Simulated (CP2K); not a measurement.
# GeSiH4F2 (SMILES F[SiH](F)[GeH3]) at GFN2-xTB

Aim: the energy change on altering one bond length of GeSiH4F2 at GFN2-xTB, from 2 runs. 

The calculation is run with CP2K 2026.2.

2 further runs of the same task are left out: 1 that didn't finish, 1 set aside as unsound or not needed. Runs told in other sessions of the task aren't counted.

**1. The system as given**

The species is GeSiH4F2 (8 atoms), meant as a singlet with charge 0. As SMILES, `F[SiH](F)[GeH3]`. The shape is that of a PBE0-D4/def2-TZVP optimisation.

Bond lengths: F1–Si2 1.592 Å, Si2–F3 1.592 Å, Si2–Ge4 2.377 Å, Si2–H5 1.481 Å, Ge4–H6 1.536 Å, Ge4–H7 1.534 Å, Ge4–H8 1.536 Å. Some angles: F1–Si2–F3 107.0°, F1–Si2–Ge4 109.5°, F3–Si2–Ge4 109.5°, F1–Si2–H5 107.4°, F3–Si2–H5 107.4°, Ge4–Si2–H5 115.8°, Si2–Ge4–H6 109.5°, Si2–Ge4–H7 110.3°, Si2–Ge4–H8 109.5°, H6–Ge4–H7 109.3°.

**2. The energy at GFN2-xTB**

molecule.inp

```
&GLOBAL
 PROJECT_NAME molecule
 RUN_TYPE ENERGY
 PRINT_LEVEL MEDIUM
&END GLOBAL

&FORCE_EVAL
 METHOD QUICKSTEP
 &DFT
  CHARGE 0
  MULTIPLICITY 1
  # Quickstep
  &QS
   METHOD XTB
   EPS_DEFAULT 1.0E-10
   &XTB
    GFN_TYPE TBLITE
    &TBLITE
     METHOD GFN2
    &END TBLITE
    CHECK_ATOMIC_CHARGES F
   &END XTB
  &END QS
  # isolated system
  &POISSON
   PERIODIC NONE
   POISSON_SOLVER ANALYTIC
  &END POISSON
  # SCF settings
  &SCF
   SCF_GUESS ATOMIC
   EPS_SCF 1.0E-07
   MAX_SCF 150
   ADDED_MOS 8
   &DIAGONALIZATION
    ALGORITHM STANDARD
   &END DIAGONALIZATION
   &MIXING
    METHOD DIRECT_P_MIXING
    ALPHA 0.4
   &END MIXING
   &SMEAR ON
    METHOD FERMI_DIRAC
    ELECTRONIC_TEMPERATURE [K] 300
   &END SMEAR
  &END SCF
  # extra output
  &PRINT
   &MOMENTS
    PERIODIC F
    REFERENCE COM
    MAX_MOMENT 1
   &END MOMENTS
   &MO ON
    ENERGIES T
    OCCUPATION_NUMBERS T
    NDIGITS 6
    &EACH
     QS_SCF 0
    &END EACH
    ADD_LAST NUMERIC
   &END MO
   &HIRSHFELD OFF
   &END HIRSHFELD
  &END PRINT
 &END DFT
 &SUBSYS
  # vacuum box
  &CELL
   ABC [angstrom] 14 12.8 12.4
   PERIODIC NONE
  &END CELL
  &COORD
   F      1.301800    -1.418600     1.197400
   Si     1.139900    -0.126600     0.280900
   F      1.983100    -0.386400    -1.044700
   Ge    -1.151500     0.164400    -0.281300
   H      1.776500     1.004200     0.994900
   H     -1.970000     0.389600     0.998800
   H     -1.682300    -1.076600    -1.011200
   H     -1.305500     1.392900    -1.190400
  &END COORD
  &TOPOLOGY
   &CENTER_COORDINATES
   &END CENTER_COORDINATES
  &END TOPOLOGY
 &END SUBSYS
&END FORCE_EVAL
```

On the command line:

```bash
OMP_NUM_THREADS=1 cp2k.psmp molecule.inp > molecule.out
```

The log of the run:

```text
CP2K| version string:                                       CP2K version 2026.2
[...]
 GLOBAL| Method name                                                        CP2K
[...]
 GLOBAL| Run type                                                         ENERGY
[...]
                             - Atoms:                                          8
[...]
                             - Spherical basis functions:                     30
[...]
 Number of electrons:                                                         26
[...]
  *** SCF run converged in    21 steps ***
[...]
  Fermi energy:                                                -0.24034731160388
[...]
 TB_DIPOLE| Moment [Debye]         -1.00160102       1.41650125       0.34823952
 TB_DIPOLE| Derivative [a.u.]       0.00000000       0.00000000       0.00000000
[...]
 ENERGY| Total FORCE_EVAL ( QS ) energy [hartree]            -15.284462951426770
[...]
```

Wall time 0.78 s (1 thread of Intel Xeon 6975P-C (Granite Rapids), shared host); peak memory 0.19 GiB.

**3. The distorted shape, same level**

qs.inp

```
&GLOBAL
   PROJECT qs
   RUN_TYPE ENERGY
   PRINT_LEVEL MEDIUM
&END

&FORCE_EVAL
   METHOD QUICKSTEP
   &DFT
      CHARGE 0
      MULTIPLICITY 1
      &QS
         METHOD XTB
         EPS_DEFAULT 1.0E-10
         &XTB
            GFN_TYPE TBLITE
            &TBLITE
               METHOD GFN2
            &END
            CHECK_ATOMIC_CHARGES F
         &END
      &END
      &POISSON
         PERIODIC NONE
         POISSON_SOLVER ANALYTIC
      &END
      &SCF
         SCF_GUESS ATOMIC
         EPS_SCF 1.0E-07
         MAX_SCF 150
         ADDED_MOS 8
         &DIAGONALIZATION
            ALGORITHM STANDARD
         &END
         &MIXING
            METHOD DIRECT_P_MIXING
            ALPHA 0.4
         &END
         &SMEAR ON
            METHOD FERMI_DIRAC
            ELECTRONIC_TEMPERATURE [K] 300
         &END
      &END
      &PRINT
         &MOMENTS
            PERIODIC F
            REFERENCE COM
            MAX_MOMENT 1
         &END
         &MO ON
            ENERGIES T
            OCCUPATION_NUMBERS T
            NDIGITS 6
            &EACH
               QS_SCF 0
            &END
            ADD_LAST NUMERIC
         &END
         &HIRSHFELD OFF
         &END
      &END
   &END
   &SUBSYS
      &CELL
         ABC [angstrom] 14.1 12.8 12.4
         PERIODIC NONE
      &END
      &COORD
         F      1.175344    -1.379637     1.396202
         Si     1.013444    -0.087637     0.479702
         F      1.983100    -0.386400    -1.044700
         Ge    -1.277956     0.203363    -0.082498
         H      1.650044     1.043163     1.193702
         H     -2.096456     0.428563     1.197602
         H     -1.808756    -1.037637    -0.812398
         H     -1.431956     1.431863    -0.991598
      &END
      &TOPOLOGY
         &CENTER_COORDINATES
         &END
      &END
   &END
&END
```

On the command line:

```bash
OMP_NUM_THREADS=1 cp2k.psmp -i qs.inp -o qs.out
```

The log of the run:

```text
CP2K| version string:                                       CP2K version 2026.2
[...]
 GLOBAL| Method name                                                        CP2K
[...]
 GLOBAL| Run type                                                         ENERGY
[...]
                             - Atoms:                                          8
[...]
                             - Spherical basis functions:                     30
[...]
 Number of electrons:                                                         26
[...]
  *** SCF run converged in    25 steps ***
[...]
  Fermi energy:                                                -0.26226890121641
[...]
 TB_DIPOLE| Moment [Debye]         -1.77115921       1.64498874       1.24897407
 TB_DIPOLE| Derivative [a.u.]       0.00000000       0.00000000       0.00000000
[...]
 ENERGY| Total FORCE_EVAL ( QS ) energy [hartree]            -15.266547655349983
[...]
```

Wall time 0.78 s (1 thread of Intel Xeon 6975P-C (Granite Rapids), shared host); peak memory 0.19 GiB.

**4. Results**

At GFN2-xTB:

| quantity | value |
| --- | --- |
| first shape: total energy | -15.28446 Eh |
| first shape: dipole moment (from atomic charges alone) | 1.77 D |
| first shape: HOMO energy | -11.04 eV |
| first shape: LUMO energy | -5.64 eV |
| first shape: HOMO–LUMO gap | 5.40 eV |
| first shape: dispersion energy | -11.01 kJ/mol |
| distorted shape: total energy | -15.26655 Eh |
| distorted shape: dipole moment (from atomic charges alone) | 2.72 D |
| distorted shape: HOMO energy | -11.27 eV |
| distorted shape: LUMO energy | -6.24 eV |
| distorted shape: HOMO–LUMO gap | 5.03 eV |
| distorted shape: dispersion energy | -10.83 kJ/mol |
| energy change with the Si2–F3 bond stretched from 1.592 to 1.831 Å | 0.488 eV |

With the Si2–F3 bond stretched from 1.592 to 1.831 Å the energy rises by 0.49 eV (11.2 kcal/mol). The first shape isn't relaxed at this level, so the change isn't measured from a minimum. The dipole (first shape) comes from point charges on the atoms alone, without atomic dipoles, so it is partial. The dipole (distorted shape) comes from point charges on the atoms alone, without atomic dipoles, so it is partial.
